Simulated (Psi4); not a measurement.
**B2H4F2 (SMILES [BH2-]1[F+][BH2-][F+]1): B3LYP/6-31G(d) (Cartesian functions)**

Aim: the vertical singlet–triplet gap of B2H4F2 at B3LYP/6-31G* (Cartesian functions), from 2 runs. 

Program for the calculation: Psi4 1.11.

## Step 1: The structure to begin with

B2H4F2: 8 atoms, total charge 0, spin state singlet. SMILES: `[BH2-]1[F+][BH2-][F+]1`. Geometry: relaxed at PBE0-D4/def2-TZVP.

Bond lengths: B1–F2 1.538 Å, F2–B3 1.538 Å, B1–F4 1.538 Å, B3–F4 1.538 Å, B1–H5 1.190 Å, B1–H6 1.190 Å, B3–H7 1.190 Å, B3–H8 1.190 Å. Some angles: B1–F2–B3 91.9°, F2–B1–F4 88.1°, F2–B3–F4 88.1°, B1–F4–B3 91.9°, F2–B1–H5 110.0°, F2–B1–H6 110.0°, F4–B1–H5 110.0°, F4–B1–H6 110.0°, F2–B3–H7 110.0°, F2–B3–H8 110.0°.

## Step 2: Energy and gradient at B3LYP/6-31G(d) (Cartesian functions)

File calc.in:

```
memory 2200 MB

molecule {
  0 1
  B
  F 1 r2
  B 2 r3 1 a3
  F 1 r4 2 a4 3 d4
  H 1 r5 4 a5 3 d5
  H 1 r6 5 a6 4 d6
  H 3 r7 2 a7 1 d7
  H 3 r8 7 a8 2 d8

  r2 = 1.53803
  r3 = 1.537555
  a3 = 91.90819
  r4 = 1.537654
  a4 = 88.09232
  d4 = -0.02888
  r5 = 1.190116
  a5 = 110.01073
  d5 = 110.64568
  r6 = 1.190079
  a6 = 123.15035
  d6 = -132.28927
  r7 = 1.190167
  a7 = 110.01955
  d7 = 110.63942
  r8 = 1.190062
  a8 = 123.14405
  d8 = -132.31119
  symmetry c1
}

set globals {
  basis 6-31G*
  puream false
  e_convergence 1e-09
  d_convergence 1e-08
  scf_type pk
  dft_radial_points 99
  dft_spherical_points 590
}

energy_value, wavefunction = gradient("b3lyp", return_wfn=True)
oeprop(wavefunction, "QUADRUPOLE", "MAYER_INDICES", "MULLIKEN_CHARGES")
```

Started as:

```console
$ psi4 -i calc.in -o calc.out -n 1
```

calc.out:

```text
[...]
  Running in c1 symmetry.
[...]
  Nuclear repulsion =  118.500659089444284
[...]
  Multiplicity = 1
[...]
  Nalpha       = 16
  Nbeta        = 16
[...]
    Number of basis functions: 68
[...]
   @RKS iter   1:  -251.81742858943619   -5.61034e-01   4.00995e-03 DIIS/ADIIS
[...]
   @RKS iter  10:  -251.85495430537594   -4.54747e-13   2.87065e-10 DIIS
[...]
    Orbital Energies [Eh]
    ---------------------
    Doubly Occupied:
       1A    -24.761058     2A    -24.761018     3A     -6.830560
       4A     -6.830540     5A     -1.285777     6A     -1.230210
       7A     -0.629175     8A     -0.613107     9A     -0.561906
      10A     -0.537600    11A     -0.468825    12A     -0.467258
      13A     -0.456034    14A     -0.402192    15A     -0.362252
      16A     -0.321868
[...]
  @RKS Final Energy:  -251.85495430537594
   => Energetics <=
    Nuclear Repulsion Energy =            118.5006590894442837
    One-Electron Energy =                -581.9091155335034955
    Two-Electron Energy =                 236.2907227188381114
    DFT Exchange-Correlation Energy =     -24.7372205801548581
    Empirical Dispersion Energy =           0.0000000000000000
    VV10 Nonlocal Energy =                  0.0000000000000000
    Total Energy =                       -251.8549543053759407
[...]
  -Total Gradient:
     Atom            X                  Y                   Z
    ------   -----------------  -----------------  -----------------
       1       -0.000024510278    -0.006076055271     0.006283240753
       2        0.000009932150    -0.004913066414    -0.004708606505
       3       -0.000056200952     0.006138900192    -0.006261991855
       4        0.000004681594     0.004886366309     0.004703660587
       5        0.000388005041    -0.000269636830     0.000268517108
       6       -0.000369775277    -0.000273576506     0.000272207502
       7        0.000405801087     0.000247315230    -0.000271637357
       8       -0.000358419317     0.000259760561    -0.000285384578
[...]
 Multipole Moments:
 ------------------------------------------------------------------------------------
     Multipole            Electronic (a.u.)      Nuclear  (a.u.)        Total (a.u.)
 ------------------------------------------------------------------------------------
 L = 1.  Multiply by 2.5417464519 to convert [e a0] to [Debye]
 Dipole X            :          0.0012235           -0.0012797           -0.0000563
 Dipole Y            :          0.0005611           -0.0002850            0.0002761
 Dipole Z            :          0.0002181           -0.0001841            0.0000340
 Magnitude           :                                                    0.0002838
 L = 2.  Multiply by 1.3450342976 to convert [e a0^2] to [Debye ang]
 Quadrupole XX       :        -34.0420054           15.6470049          -18.3950005
 Quadrupole XY       :          0.0152725           -0.0153503           -0.0000777
[...]
  Mulliken Charges: (a.u.)
   Center  Symbol    Alpha    Beta     Spin     Total
       1     B     2.32135  2.32135  0.00000  0.35730
       2     F     4.63500  4.63500  0.00000 -0.26999
       3     B     2.32136  2.32136  0.00000  0.35729
       4     F     4.63502  4.63502  0.00000 -0.27004
       5     H     0.52181  0.52181  0.00000 -0.04363
       6     H     0.52182  0.52182  0.00000 -0.04363
       7     H     0.52183  0.52183  0.00000 -0.04365
       8     H     0.52182  0.52182  0.00000 -0.04364
   Total alpha = 16.00000, Total beta = 16.00000, Total charge =  0.00000
[...]
```

Wall time 11 s (1 thread of Intel Xeon 6975P-C (Granite Rapids), shared host); peak memory 1.1 GiB.

## Step 3: The triplet: the energy at UB3LYP/6-31G(d) (Cartesian functions)

File b2f2h4.xyz:

```xyz
8
B2F2H4
B     -0.488000     0.947300    -0.293800
F      0.637300     0.536000     0.670600
B      0.488000    -0.947200     0.293900
F     -0.636800    -0.535900    -0.671100
H     -0.036000     1.557300    -1.210300
H     -1.440200     1.308400     0.322000
H      1.440200    -1.309100    -0.321600
H      0.035400    -1.556800     1.210300
```

File run.py:

```python
import psi4

psi4.set_memory('2200 MB')
psi4.set_num_threads(1)
psi4.core.set_output_file('run.log', False)

with open('b2f2h4.xyz') as f:
    atoms = ''.join(f.readlines()[2:])
molecule = psi4.geometry('0 3\n' + atoms + 'symmetry c1')

options = {'reference': 'uks', 'puream': False, 'e_convergence': 1e-09, 'd_convergence': 1e-08, 'scf_type': 'pk', 'dft_radial_points': 99, 'dft_spherical_points': 590, 'maxiter': 100}
psi4.set_options(options)

result = psi4.energy('b3lyp/6-31G*')
print(f'b3lyp/6-31G* energy: {result:.10f} Eh')
```

Started as:

```console
$ python run.py
```

run.log:

```text
[...]
  Running in c1 symmetry.
[...]
  Nuclear repulsion =  118.500675990828697
[...]
  Multiplicity = 3
[...]
  Nalpha       = 17
  Nbeta        = 15
[...]
    Number of basis functions: 68
[...]
   @UKS iter   1:  -251.53340064194396   -2.77005e-01   3.81962e-03 ADIIS/DIIS
[...]
   @UKS iter  12:  -251.57862168179597   -7.95808e-13   2.88367e-09 DIIS
[...]
   @S^2 Observed:                2.002938893E+00
[...]
    Orbital Energies [Eh]
    ---------------------
    Alpha Occupied:
       1A    -24.785738     2A    -24.785720     3A     -6.823034
       4A     -6.822996     5A     -1.302309     6A     -1.248339
       7A     -0.642878     8A     -0.627017     9A     -0.573162
      10A     -0.562821    11A     -0.494114    12A     -0.487461
      13A     -0.483833    14A     -0.427339    15A     -0.397882
      16A     -0.358384    17A     -0.055134
    Alpha Virtual:
      18A      0.073356    19A      0.089702    20A      0.140577
      21A      0.163969    22A      0.192739    23A      0.199545
      24A      0.217267    25A      0.343760    26A      0.383655
[...]
  @UKS Final Energy:  -251.57862168179597
   => Energetics <=
    Nuclear Repulsion Energy =            118.5006759908286966
    One-Electron Energy =                -581.4011173229306451
    Two-Electron Energy =                 235.9643765162367970
    DFT Exchange-Correlation Energy =     -24.6425568659308247
    Empirical Dispersion Energy =           0.0000000000000000
    VV10 Nonlocal Energy =                  0.0000000000000000
    Total Energy =                       -251.5786216817959655
  UHF NO Occupations:
  HONO-2 :   15  A 1.9994099
  HONO-1 :   16  A 1.0000000
[...]
 Multipole Moments:
 ------------------------------------------------------------------------------------
     Multipole            Electronic (a.u.)      Nuclear  (a.u.)        Total (a.u.)
 ------------------------------------------------------------------------------------
 L = 1.  Multiply by 2.5417464519 to convert [e a0] to [Debye]
 Dipole X            :          0.0010639           -0.0010280            0.0000359
 Dipole Y            :          0.0001634           -0.0003753           -0.0002119
 Dipole Z            :         -0.0006962            0.0007458            0.0000495
 Magnitude           :                                                    0.0002205
[...]
```

The script printed:

```text
b3lyp/6-31G* energy: -251.5786216818 Eh
```

Run time: 15 s. Hardware: 1 thread of Intel Xeon 6975P-C (Granite Rapids), shared host; peak memory 1.1 GiB.

## Step 4: Outcome

At B3LYP/6-31G* (Cartesian functions):

| quantity | value |
| --- | --- |
| singlet: total energy | -251.85495 Eh |
| singlet: dipole moment | 0.00 D |
| singlet: HOMO energy | -8.76 eV |
| singlet: LUMO energy | 0.44 eV |
| singlet: HOMO–LUMO gap | 9.20 eV |
| singlet: largest force on an atom | 0.451 eV/Å |
| triplet: total energy | -251.57862 Eh |
| triplet: dipole moment | 0.00 D |
| triplet: HOMO energy (highest over α and β) | -1.50 eV |
| triplet: ⟨S²⟩ | 2.003 |
| vertical energy of the triplet above the singlet | 7.519 eV |

In words: At this shape the triplet lies 7.52 eV (173 kcal/mol) above the singlet. The largest force (singlet) is 0.45 eV/Å: the shape isn't a stationary point for this species at this level. Mulliken charges (singlet) run from -0.27 on F4 to +0.36 on B1.
